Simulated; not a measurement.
**AlHgF5: one candidate structure**

Where does AlHgF5 go from the start given, TbIn5Rh type (P4/mmm, No. 123)?

Method: DFT PBE, scalar-relativistic, plane waves, PAW.

## (1) The starting structure

Symmetry: P4/mmm, No. 123, tetragonal system. Conventional cell: a = 3.865 Å, b = 3.865 Å, c = 6.249 Å, α = 90.00°, β = 90.00°, γ = 90.00°. Around Al (site symmetry 4/mmm) lie 12 F at 2.70 to 2.73 Å. Hg (site symmetry 4/mmm) is surrounded by 8 F at 2.29 Å. F (site symmetry 4/mmm) has 8 F at 2.70 Å and 4 Al at 2.73 Å in its first shell of neighbours. Around F (site symmetry 2mm) lie 2 Hg at 2.29 Å and 2 Al at 2.70 Å.

Structure file:

```
Al Hg F
1.0
     3.86505    0.00000    0.00000
     0.00000    3.86505    0.00000
     0.00000    0.00000    6.24878
Al Hg F
1 1 5
Direct
  0.00000 0.00000 0.00000
  0.00000 0.00000 0.50000
  0.50000 0.50000 0.00000
  0.00000 0.50000 0.30190
  0.50000 0.00000 0.30190
  0.00000 0.50000 0.69810
  0.50000 0.00000 0.69810
```

## (2) A first look at the start

input.yaml reads:

```yaml
crystal:
  lattice:
    - [3.8650516695, 0.0, 0.0]
    - [0.0, 3.8650516695, 0.0]
    - [0.0, 0.0, 6.2487802752]
  atoms:
    - { symbol: Al, position: [0.0, 0.0, 0.0] }
    - { symbol: Hg, position: [0.0, 0.0, 0.5] }
    - { symbol: F, position: [0.5, 0.5, 0.0] }
    - { symbol: F, position: [0.0, 0.5, 0.3019] }
    - { symbol: F, position: [0.5, 0.0, 0.3019] }
    - { symbol: F, position: [0.0, 0.5, 0.6981] }
    - { symbol: F, position: [0.5, 0.0, 0.6981] }
basis:
  ecutwfc: 420
kpoints:
  mp_grid: { grid: [6, 6, 4] }
hamiltonian:
  xc: pbe
scf:
  occupations: { method: gaussian, width: 0.1 }
  lower_state_search: "off"
output:
  forces: true
  stress: true
  eigenvalues: true
```

The run is started by

```console
> dft run input.yaml --threads 1 --pin off --max-ram 2560MiB --backend cpu --events-out ev --progress --plain --runs-dir out
```

The log of the run, shortened:

```text
Warning: RAYON_NUM_THREADS=1 ignored (pool sized by the plan → 1); use --threads N
[...]
Pseudopotentials: kind: paw
Pseudopotential: Al, paw, valence charge 3, recommended cutoff 420 eV (normal), Al.paw
Pseudopotential: Hg, paw, valence charge 20, recommended cutoff 420 eV (normal), Hg.paw
Pseudopotential: F, paw, valence charge 7, recommended cutoff 420 eV (normal), F.paw
Functional definition: PBE
[...]
Crystal: 7 atoms, lattice volume = 93.348 Å³
Basis set: ecut = 420 eV, 1853 PW (Γ), exchange–correlation on 54×54×90 points (8 copies of the dense FFT grid, shifted against one another)
Bands: 36, of which v1, the nominal top of the filled ones, is band 29 counted from 1 (28 counted from 0)
Symmetry: 16 space group operations
Space group: P4/mmm (ITA 123), of the structure as read, at distance tolerance 4.5e-5 Å
k-points: 30 of 144
[...]
SCF iter   1: F=—  HF=-18387.085267 eV  |F-HF|=—  |Δ(HF+E_count)|=         —  Δρ=8.70e-3  dr2=1.08e-1  ethr=1.77e-3  ⟨swp⟩=6.2  Hψ=4360  notcnv=0  defer=25
[...]
SCF iter   8: F=-18387.064145 eV  HF=-18387.064146 eV  |F-HF|=4.88e-8  |Δ(HF+E_count)|=   4.16e-8  Δρ=7.95e-6  dr2=6.79e-8  ethr=1.72e-10  ⟨swp⟩=8.0  Hψ=7032  notcnv=0
[...]
SCF converged after 8 iterations
Free energy (F): -18387.064145 eV
[...]
E sigma→0 (E₀):  -18387.058653 eV
Entropy (-TS):   -0.010985 eV (-1.569 meV/atom)
Fermi energy:    4.221414 eV
[...]
--- Forces (eV/Å), atoms counted from 1 ---
  atom   1  Al    -0.00000000     0.00000000     0.00000000
  atom   2  Hg     0.00000000     0.00000000     0.00000000
  atom   3  F     -0.00000000    -0.00000000     0.00000000
  atom   4  F     -0.00000000     0.00000000    -1.90799801
  atom   5  F     -0.00000000     0.00000000    -1.90799801
  atom   6  F      0.00000000     0.00000000     1.90799801
  atom   7  F     -0.00000000     0.00000000     1.90799801
[...]
--- Stress (GPa, compression-positive) ---
       -8.374982       0.000000      -0.000000
        0.000000      -8.374982       0.000000
       -0.000000       0.000000       1.039361
  P = ⅓ Tr σ = -5.2369 GPa (-52.369 kbar)
--- Band table (eV; the first three rows and the last of 30) ---
[...]
```

Wall time 5.8 s (1 thread of Arm Neoverse V2, shared host); peak memory 0.37 GiB.

From the probe: pressure -5.2 GPa, largest force 1.91 eV/Å, gap on this mesh none (metal). Stress or forces are large, so a loose relaxation on a coarse mesh comes first.

## (3) Coarse relaxation

input.yaml, as its differences from that of step 2:

```diff
@@ -16,3 +16,3 @@
 kpoints:
-  mp_grid: { grid: [6, 6, 4] }
+  mp_grid: { grid: [4, 4, 4] }
 hamiltonian:
@@ -26 +26,6 @@
   eigenvalues: true
+relax:
+  adjacent_minimum: "off"
+  f_tol: 0.04
+  max_steps: 70
+  cell: { stress_tol: 0.4 }
```

The run is started by

```console
> dft run input.yaml --threads 1 --pin off --max-ram 2560MiB --backend cpu --events-out ev --progress --plain --runs-dir out
```

The log of the run:

```text
Warning: RAYON_NUM_THREADS=1 ignored (pool sized by the plan → 1); use --threads N
Engine: dft, aarch64-unknown-linux-gnu
[... 5 set-up lines as earlier in the session ...]
  parameter kappa = 0.804
  parameter beta = 0.06672455060314922
  exchange = pbe_x(kappa = kappa, mu = beta*pi^2/3)
  correlation = pbe_c(beta = beta)
Crystal: 7 atoms, lattice volume = 93.348 Å³
Basis set: ecut = 420 eV, 1853 PW (Γ), exchange–correlation on 54×54×90 points (8 copies of the dense FFT grid, shifted against one another)
Bands: 36, of which v1, the nominal top of the filled ones, is band 29 counted from 1 (28 counted from 0)
[... 2 set-up lines as earlier in the session ...]
k-points: 18 of 64
Non-local potential: Al, projectors of the file, l = 0: 2, l = 1: 2, l = 2: 1
Non-local potential: Hg, projectors of the file, l = 0: 3, l = 1: 2, l = 2: 2, l = 3: 1
Non-local potential: F, projectors of the file, l = 0: 2, l = 1: 2, l = 2: 1
PAW form: soft (Blöchl's): semilocal exchange-correlation on the pseudo side does not see the compensation charge
PAW one-centre angular grid: Al, 110 points (default); XC on 64 Gauss nodes
PAW one-centre angular grid: Hg, 590 points (default); XC on 64 Gauss nodes
PAW one-centre angular grid: F, 110 points (default); XC on 64 Gauss nodes
Initial density: superposition of atomic densities (neutral atoms: chi_scale 0, normalization atom), corrected by the library's trained network
Initial wavefunctions: pseudopotential atomic-orbital guess
Functional: x = pbe(κ = 0.804, μ = 0.2195149727645171), c = pbe(β = 0.06672455060314922)
SCF iter   1: F=—  HF=-18387.089300 eV  |F-HF|=—  |Δ(HF+E_count)|=         —  Δρ=8.80e-3  dr2=1.15e-1  ethr=1.77e-3  ⟨swp⟩=6.1  Hψ=2603  notcnv=0  defer=16
preconditioner: auto → LDOS  [metal: Δε(μ)=0.053 eV  Ē_g=12.902 eV  σ=0.100 eV  W_gap=0.29  n_scr=28 (ndim 8)  ℏωp=27.2 eV  f_vac=0.051  D(μ)=1.58/eV (n_scr^D=6)  β→1.0]
SCF iter   2: F=—  HF=-18387.106014 eV  |F-HF|=—  |Δ(HF+E_count)|=   1.67e-2  Δρ=2.06e-2  dr2=3.79e-1  ethr=1.99e-4  ⟨swp⟩=2.6  Hψ=1277  notcnv=0  defer=34  recentre
SCF iter   3: F=—  HF=-18387.068096 eV  |F-HF|=—  |Δ(HF+E_count)|=   3.79e-2  Δρ=3.97e-3  dr2=1.83e-2  ethr=1.99e-4  ⟨swp⟩=2.0  Hψ=1083  notcnv=0  defer=34
SCF iter   4: F=—  HF=-18387.065042 eV  |F-HF|=—  |Δ(HF+E_count)|=   3.05e-3  Δρ=1.28e-3  dr2=1.57e-3  ethr=3.15e-5  ⟨swp⟩=1.1  Hψ=783  notcnv=0  defer=34
SCF iter   5: F=—  HF=-18387.064832 eV  |F-HF|=—  |Δ(HF+E_count)|=   2.10e-4  Δρ=3.70e-4  dr2=1.18e-4  ethr=2.70e-6  ⟨swp⟩=1.4  Hψ=622  notcnv=0  defer=34
SCF iter   6: F=—  HF=-18387.064817 eV  |F-HF|=—  |Δ(HF+E_count)|=   1.54e-5  Δρ=1.09e-4  dr2=7.78e-6  ethr=2.03e-7  ⟨swp⟩=2.3  Hψ=928  notcnv=0  defer=34
SCF iter   7: F=—  HF=-18387.064878 eV  |F-HF|=—  |Δ(HF+E_count)|=   6.14e-5  Δρ=2.57e-5  dr2=5.08e-7  ethr=1.34e-8  ⟨swp⟩=2.1  Hψ=960  notcnv=0  defer=34
SCF iter   8: F=-18387.064878 eV  HF=-18387.064878 eV  |F-HF|=6.60e-8  |Δ(HF+E_count)|=   1.14e-7  Δρ=7.55e-6  dr2=8.28e-8  ethr=1.72e-10  ⟨swp⟩=9.9  Hψ=2810  notcnv=0
SCF 1 converged in 8 iterations: F = -18387.064878 eV  dr2 = 8.28e-8
relax step   1: F+E_penalty+E_count = -18387.06487838 eV  Δ(F+E_penalty+E_count) = +0.000e0 eV  max|allowed force component| = 1.929e0 eV/Å  Δτ_max = 0.0000 Å  P = -5.260 GPa  Ω = 93.348 Å³  (8 SCF iters, dr2 threshold 1.00e-7 eV, accepted)
Crystal: 7 atoms, lattice volume = 85.384 Å³
Basis set: ecut = 420 eV, 1685 PW (Γ), exchange–correlation on 54×54×90 points (8 copies of the dense FFT grid, shifted against one another)
Initial density: handed on by an earlier stage of this run
Initial wavefunctions: those handed on with the density
iter 1 solved again at ethr=1.16e-3 eV; its pass at ethr=3.10e-3 eV (dr2=6.75e-1 eV) is discarded
SCF iter   1: F=—  HF=-18388.876677 eV  |F-HF|=—  |Δ(HF+E_count)|=         —  Δρ=3.09e-2  dr2=6.76e-1  ethr=1.16e-3  ⟨swp⟩=1.8  Hψ=3054  notcnv=0
preconditioner: auto → LDOS  [insulator: Δε(μ)=0.822 eV  Ē_g=13.645 eV  σ=0.100 eV  W_gap=0.73  n_scr=20 (ndim 8)  ℏωp=28.4 eV  f_vac=0.053  D(μ)=2.29/eV (n_scr^D=16)  ε∞_Penn≈5.3  β→1.0]
SCF iter   2: F=—  HF=-18388.918477 eV  |F-HF|=—  |Δ(HF+E_count)|=   4.18e-2  Δρ=2.43e-2  dr2=6.97e-1  ethr=1.16e-3  ⟨swp⟩=3.6  Hψ=1415  notcnv=0
SCF iter   3: F=—  HF=-18388.698691 eV  |F-HF|=—  |Δ(HF+E_count)|=   2.20e-1  Δρ=4.62e-3  dr2=1.07e-2  ethr=1.16e-3  ⟨swp⟩=2.8  Hψ=1203  notcnv=0  defer=28
SCF iter   4: F=—  HF=-18388.698415 eV  |F-HF|=—  |Δ(HF+E_count)|=   2.75e-4  Δρ=2.30e-3  dr2=3.88e-3  ethr=1.85e-5  ⟨swp⟩=2.1  Hψ=1012  notcnv=0  defer=28
SCF iter   5: F=—  HF=-18388.698188 eV  |F-HF|=—  |Δ(HF+E_count)|=   2.28e-4  Δρ=1.53e-3  dr2=1.60e-3  ethr=6.69e-6  ⟨swp⟩=2.2  Hψ=1067  notcnv=0  defer=28
SCF iter   6: F=—  HF=-18388.698176 eV  |F-HF|=—  |Δ(HF+E_count)|=   1.20e-5  Δρ=3.99e-4  dr2=4.58e-5  ethr=2.75e-6  ⟨swp⟩=2.0  Hψ=663  notcnv=0  defer=28
SCF iter   7: F=—  HF=-18388.698168 eV  |F-HF|=—  |Δ(HF+E_count)|=   8.01e-6  Δρ=1.36e-4  dr2=1.26e-5  ethr=7.90e-8  ⟨swp⟩=2.0  Hψ=1003  notcnv=0  defer=28
SCF iter   8: F=-18388.698166 eV  HF=-18388.698166 eV  |F-HF|=2.96e-8  |Δ(HF+E_count)|=   1.89e-6  Δρ=2.47e-5  dr2=2.78e-7  ethr=1.21e-9  ⟨swp⟩=8.7  Hψ=3060  notcnv=0
SCF 2 converged in 8 iterations: F = -18388.698166 eV  dr2 = 2.78e-7
relax step   2: F+E_penalty+E_count = -18388.69816597 eV  Δ(F+E_penalty+E_count) = -1.633e0 eV  max|allowed force component| = 1.143e0 eV/Å  Δτ_max = 0.1999 Å  P = -4.029 GPa  Ω = 85.384 Å³  energy of the carried Pulay correction = +3.494e-2 eV  (8 SCF iters, dr2 threshold 7.00e-7 eV, accepted)
Crystal: 7 atoms, lattice volume = 77.754 Å³
Basis set: ecut = 420 eV, 1513 PW (Γ), exchange–correlation on 54×54×90 points (8 copies of the dense FFT grid, shifted against one another)
iter 1 solved again at ethr=9.41e-4 eV; its pass at ethr=3.10e-3 eV (dr2=5.46e-1 eV) is discarded
SCF iter   1: F=—  HF=-18389.540832 eV  |F-HF|=—  |Δ(HF+E_count)|=         —  Δρ=3.13e-2  dr2=5.48e-1  ethr=9.41e-4  ⟨swp⟩=1.7  Hψ=3475  notcnv=0
preconditioner: auto → LDOS  [insulator: Δε(μ)=0.715 eV  Ē_g=14.415 eV  σ=0.100 eV  W_gap=0.80  n_scr=20 (ndim 8)  ℏωp=29.8 eV  f_vac=0.053  D(μ)=2.27/eV (n_scr^D=16)  ε∞_Penn≈5.3  β→1.0]
SCF iter   2: F=—  HF=-18389.722482 eV  |F-HF|=—  |Δ(HF+E_count)|=   1.82e-1  Δρ=2.60e-2  dr2=9.87e-1  ethr=9.41e-4  ⟨swp⟩=3.8  Hψ=1480  notcnv=0  defer=3
SCF iter   3: F=—  HF=-18389.415091 eV  |F-HF|=—  |Δ(HF+E_count)|=   3.07e-1  Δρ=5.11e-3  dr2=2.76e-2  ethr=9.41e-4  ⟨swp⟩=2.8  Hψ=1183  notcnv=0  defer=28
SCF iter   4: F=—  HF=-18389.408641 eV  |F-HF|=—  |Δ(HF+E_count)|=   6.45e-3  Δρ=1.33e-3  dr2=1.03e-3  ethr=4.75e-5  ⟨swp⟩=2.0  Hψ=1005  notcnv=0  defer=28
SCF iter   5: F=—  HF=-18389.408419 eV  |F-HF|=—  |Δ(HF+E_count)|=   2.22e-4  Δρ=4.74e-4  dr2=1.65e-4  ethr=1.77e-6  ⟨swp⟩=2.1  Hψ=1015  notcnv=0  defer=28
SCF iter   6: F=—  HF=-18389.408336 eV  |F-HF|=—  |Δ(HF+E_count)|=   8.30e-5  Δρ=3.04e-4  dr2=5.18e-5  ethr=2.84e-7  ⟨swp⟩=2.0  Hψ=647  notcnv=0  defer=28
SCF iter   7: F=—  HF=-18389.408338 eV  |F-HF|=—  |Δ(HF+E_count)|=   1.74e-6  Δρ=1.76e-4  dr2=1.97e-5  ethr=8.93e-8  ⟨swp⟩=2.6  Hψ=979  notcnv=0  defer=28
SCF iter   8: F=—  HF=-18389.408334 eV  |F-HF|=—  |Δ(HF+E_count)|=   3.28e-6  Δρ=4.92e-5  dr2=1.45e-6  ethr=3.39e-8  ⟨swp⟩=2.0  Hψ=931  notcnv=0  defer=28
SCF iter   9: F=-18389.408334 eV  HF=-18389.408334 eV  |F-HF|=2.21e-8  |Δ(HF+E_count)|=   3.17e-9  Δρ=1.12e-5  dr2=5.21e-8  ethr=1.21e-9  ⟨swp⟩=9.5  Hψ=2796  notcnv=0
SCF 3 converged in 9 iterations: F = -18389.408334 eV  dr2 = 5.21e-8
relax step   3: F+E_penalty+E_count = -18389.40833440 eV  Δ(F+E_penalty+E_count) = -7.102e-1 eV  max|allowed force component| = 1.949e-2 eV/Å  Δτ_max = 0.1842 Å  P = +2.255 GPa  Ω = 77.754 Å³  energy of the carried Pulay correction = +7.147e-2 eV  (9 SCF iters, dr2 threshold 7.00e-7 eV, accepted)
[... 12 lines left out ...]
relax step   4: F+E_penalty+E_count = -18389.41821394 eV  Δ(F+E_penalty+E_count) = -9.880e-3 eV  max|allowed force component| = 2.269e-2 eV/Å  Δτ_max = 0.0054 Å  P = -1.639 GPa  Ω = 79.461 Å³  energy of the carried Pulay correction = +6.302e-2 eV  (7 SCF iters, dr2 threshold 7.00e-7 eV, accepted)
[... 12 lines left out ...]
relax step   5: F+E_penalty+E_count = -18389.43967492 eV  Δ(F+E_penalty+E_count) = -2.146e-2 eV  max|allowed force component| = 1.334e-3 eV/Å  Δτ_max = 0.0031 Å  P = +0.104 GPa  Ω = 78.718 Å³  energy of the carried Pulay correction = +6.668e-2 eV  (7 SCF iters, dr2 threshold 7.00e-7 eV, accepted)
[... 11 lines left out ...]
relax step   6: F+E_penalty+E_count = -18389.44073720 eV  Δ(F+E_penalty+E_count) = -1.062e-3 eV  max|allowed force component| = 4.735e-3 eV/Å  Δτ_max = 0.0002 Å  P = +0.024 GPa  Ω = 78.674 Å³  energy of the carried Pulay correction = +6.690e-2 eV  (5 SCF iters, dr2 threshold 7.00e-7 eV, accepted)
[... 12 lines left out ...]
relax step   7: F+E_penalty+E_count = -18389.42180363 eV  Δ(F+E_penalty+E_count) = +1.893e-2 eV  max|allowed force component| = 4.076e-3 eV/Å  Δτ_max = 0.0000 Å  P = -0.560 GPa  Ω = 78.674 Å³  stress off target by 7.24e-1 GPa  SCF on the basis re-selected at this cell (its energy is not comparable with the rows above)  (7 SCF iters)
[... 11 lines left out ...]
relax step   8: F+E_penalty+E_count = -18389.42556799 eV  Δ(F+E_penalty+E_count) = -3.764e-3 eV  max|allowed force component| = 5.880e-3 eV/Å  Δτ_max = 0.0003 Å  P = +0.134 GPa  Ω = 78.155 Å³  energy of the carried Pulay correction = +2.728e-3 eV  (5 SCF iters, dr2 threshold 7.00e-7 eV, accepted)
iter 1 solved again at ethr=5.32e-8 eV; its pass at ethr=3.10e-3 eV (dr2=3.09e-5 eV) is discarded
SCF iter   1: F=—  HF=-18389.422794 eV  |F-HF|=—  |Δ(HF+E_count)|=         —  Δρ=9.21e-5  dr2=1.08e-6  ethr=5.32e-8  ⟨swp⟩=3.7  Hψ=4318  notcnv=0
preconditioner: auto → LDOS  [metal: Δε(μ)=0.068 eV  Ē_g=14.249 eV  σ=0.100 eV  W_gap=0.35  n_scr=20 (ndim 8)  ℏωp=29.7 eV  f_vac=0.053  D(μ)=1.84/eV (n_scr^D=16)  β→1.0]
SCF iter   2: F=—  HF=-18389.423023 eV  |F-HF|=—  |Δ(HF+E_count)|=   2.28e-4  Δρ=5.13e-5  dr2=1.07e-6  ethr=1.86e-9  ⟨swp⟩=2.0  Hψ=1100  notcnv=0
SCF iter   3: F=—  HF=-18389.423022 eV  |F-HF|=—  |Δ(HF+E_count)|=   2.83e-7  Δρ=1.47e-5  dr2=1.19e-7  ethr=1.84e-9  ⟨swp⟩=2.0  Hψ=1100  notcnv=0
SCF iter   4: F=—  HF=-18389.423022 eV  |F-HF|=—  |Δ(HF+E_count)|=   7.63e-9  Δρ=7.26e-6  dr2=2.98e-8  ethr=2.06e-10  ⟨swp⟩=2.0  Hψ=919  notcnv=0
SCF iter   5: F=—  HF=-18389.423022 eV  |F-HF|=—  |Δ(HF+E_count)|=   2.00e-9  Δρ=3.24e-6  dr2=8.16e-9  ethr=5.13e-11  ⟨swp⟩=2.0  Hψ=682  notcnv=0
SCF iter   6: F=-18389.423022 eV  HF=-18389.423022 eV  |F-HF|=6.37e-10  |Δ(HF+E_count)|=  4.11e-10  Δρ=1.26e-6  dr2=8.83e-10  ethr=7.72e-12  ⟨swp⟩=4.2  Hψ=2170  notcnv=0
SCF 9 converged in 6 iterations: F = -18389.423022 eV  dr2 = 8.83e-10
relax step   9: F+E_penalty+E_count = -18389.42302243 eV  Δ(F+E_penalty+E_count) = +2.546e-3 eV  max|allowed force component| = 5.832e-3 eV/Å  Δτ_max = 0.0000 Å  P = +0.073 GPa  Ω = 78.155 Å³  stress off target by 8.40e-2 GPa  SCF on the basis re-selected at this cell (its energy is not comparable with the rows above)  (6 SCF iters)
basis re-selected at this cell: Δ(F+E_penalty+E_count) = +2.546e-3 eV, ΔP = -0.060 GPa vs the last step (what re-selecting the basis moved, of the pressure what is left beyond the Pulay correction that the steps carried, after the strain that the cell walked since its last selection, with what the two solves' SCF thresholds leave and, on support functions, any second-order correction that the steps lacked; it is no measure of the basis error at this ecutwfc). This SCF's stress stands 8.40e-2 GPa from its target on what of the cell is left free (relax.cell.stress_tol is 4.00e-1 GPa) and its largest allowed force component is 5.83e-3 eV/Å (relax.f_tol is 4.00e-2 eV/Å): within both
SCF converged after 6 iterations
Free energy (F): -18389.423022 eV
Harris-Foulkes:  -18389.423022 eV  (|F-HF|=6.37e-10)
Internal energy: -18389.413803 eV  (E = F + TS)
E sigma→0 (E₀):  -18389.418413 eV
Entropy (-TS):   -0.009219 eV (-1.317 meV/atom)
Fermi energy:    7.350337 eV
--- Per-component energies (eV) ---
  E_band       = -527.156086
  E_kinetic    = 1655.051709
  E_local      = -5550.078599  (includes V_loc(G=0)·N_el)
  E_nonlocal   = 451.118856
  E_hartree    = 2243.212001
  E_xc         = -655.364890
  E_vxc        = -798.192701  (∫ρ·V_xc dr)
  E_paw        = -11412.226224  (= ΣΔE_a)
  E_vpaw       = -771.491673  (= ΣTr[D̂ρ^β])
  E_aug_tail   = 0.011037  (compensation charges beyond the density's cutoff)
  E_ewald      = -5121.137693
  E_smearing   = -0.009219  (= −TS)
  E_closure    = -0.000000  (closes the sum)
  Σ components = -18389.423022   (vs F -18389.423022, Δ=0.00e0)
--- Forces (eV/Å), atoms counted from 1 ---
  atom   1  Al     0.00000000     0.00000000     0.00000000
  atom   2  Hg    -0.00000000     0.00000000     0.00000000
  atom   3  F      0.00000000     0.00000000     0.00000000
  atom   4  F      0.00000000     0.00000000     0.00583196
  atom   5  F     -0.00000000    -0.00000000     0.00583196
  atom   6  F     -0.00000000    -0.00000000    -0.00583196
  atom   7  F      0.00000000     0.00000000    -0.00583196
  max |Σ_I F_I| component: 3.12e-17 eV/Å
--- Stress (GPa, compression-positive) ---
        0.084024      -0.000000      -0.000000
       -0.000000       0.084024       0.000000
       -0.000000       0.000000       0.051462
  P = ⅓ Tr σ = 0.0732 GPa (0.732 kbar)
--- Band table (eV; the first three rows and the last of 18) ---
  k-point 0: bands = ["-105.7068", "-54.2406", "-54.2344", "-54.2344", "-15.4110", "-14.9195", "-13.7809", "-13.6780", "-12.8026", "0.7937", "1.1679", "1.1922", "1.1922", "2.2514", "2.4409", "2.4409", "2.5319", "3.0689", "4.6343", "4.6343", "4.7021", "5.0389", "5.0607", "5.0607", "5.9598", "5.9598", "6.3101", "6.3927", "6.3927", "6.5746", "11.4969", "12.8821", "17.2720", "17.2720", "18.7658", "19.4622"]
  k-point 1: bands = ["-105.7068", "-54.2406", "-54.2344", "-54.2344", "-15.3766", "-14.9651", "-13.7663", "-13.6930", "-12.7906", "0.9420", "1.1230", "1.1230", "1.2117", "2.2478", "2.5319", "2.6851", "2.6851", "2.7218", "4.1564", "4.1564", "4.3453", "5.3584", "5.3869", "5.3869", "5.9100", "5.9100", "6.1189", "6.4184", "6.4184", "7.3593", "10.3021", "14.1915", "17.4331", "17.4331", "18.0538", "19.2306"]
  k-point 2: bands = ["-105.7068", "-54.2406", "-54.2344", "-54.2344", "-15.3328", "-15.0198", "-13.7363", "-13.7235", "-12.7787", "1.0650", "1.0650", "1.1503", "1.2582", "2.2186", "2.3709", "2.5319", "3.0501", "3.0501", "3.6881", "3.6881", "4.1304", "5.5333", "5.6122", "5.6122", "5.8177", "5.8177", "6.0741", "6.4445", "6.4445", "8.5497", "8.9239", "15.6214", "16.7794", "17.6437", "17.6437", "18.9518"]
  k-point 17: bands = ["-105.7066", "-54.2401", "-54.2401", "-54.2395", "-14.3637", "-14.3637", "-14.2744", "-14.2744", "-13.0842", "0.0057", "0.5930", "1.1854", "1.1854", "1.3346", "2.5436", "3.1892", "3.2639", "3.4252", "3.4460", "3.4460", "3.6242", "3.6242", "5.5068", "5.8706", "6.4776", "6.4957", "6.5908", "6.5908", "7.2206", "10.1341", "10.6154", "15.1433", "15.1433", "16.3493", "16.3493", "16.8279"]
--- Relaxed structure (7 steps of the walk, 7 accepted, 2 SCFs on fresh bases) ---
  F+E_penalty+E_count = -18389.42302243 eV   max|allowed force component| = 5.832e-3 eV/Å   (the final SCF, on the basis selected at the relaxed cell)
  cell:  # Å, volume = 78.1549 Å³
    - [3.485931674103592, -3.871602922436499e-33, -1.558895680277028e-33]
    - [3.348551931590773e-33, 3.485931674103592, -2.1332275705080577e-33]
    - [-4.510061625373982e-33, -3.448872487344523e-33, 6.431593862854151]
  atoms:
    - { symbol: Al, position: [-1.3773730183407503e-32, 2.4772025051778738e-33, 6.345369906092955e-19] }
    - { symbol: Hg, position: [6.796543767215512e-33, -7.1849355721139e-34, 0.49999999999999994] }
    - { symbol: F, position: [0.5, 0.5, 6.345369906092948e-19] }
    - { symbol: F, position: [3.925419993156281e-33, 0.5, 0.24007395065823156] }
    - { symbol: F, position: [0.5, -1.0516438845827922e-34, 0.24007395065823156] }
    - { symbol: F, position: [3.6015290809814834e-33, 0.5, 0.7599260493417683] }
    - { symbol: F, position: [0.5, -1.05164388458279e-34, 0.7599260493417683] }
```

Run time: 33 s. Hardware: 1 thread of Arm Neoverse V2, shared host; peak memory 0.37 GiB.

Step by step:

```csv
step,energy from step 1 (eV/cell),largest force component (eV/Å),pressure (GPa),volume (Å³)
1,0.0000,1.9293,-5.26,93.35
2,-1.6333,1.1427,-4.03,85.38
3,-2.3435,0.0195,2.25,77.75
4,-2.3533,0.0227,-1.64,79.46
5,-2.3748,0.0013,0.10,78.72
6,-2.3759,0.0047,0.02,78.67
7,-2.3569,0.0041,-0.56,78.67
8,-2.3607,0.0059,0.13,78.15
9,-2.3581,0.0058,0.07,78.15
```

Step 1 is the start. Steps 7, 9 each repeat the geometry before them on a plane-wave basis chosen anew, so the energy can jump there without any move.

|  | before | after | change |
| --- | --- | --- | --- |
| a (Å) | 3.865 | 3.486 | -9.8 % |
| b (Å) | 3.865 | 3.486 | -9.8 % |
| c (Å) | 6.249 | 6.432 | +2.9 % |
| volume (Å³/atom) | 13.34 | 11.16 | -16.3 % |
| shortest distance (Å) | 2.295 | 2.329 | +1.5 % |
| space group (0.01 Å) | P4/mmm | P4/mmm | same |

The run keeps the 16 symmetry operations of the start, so it could not have lowered the symmetry.

[end of part 1 of 2]
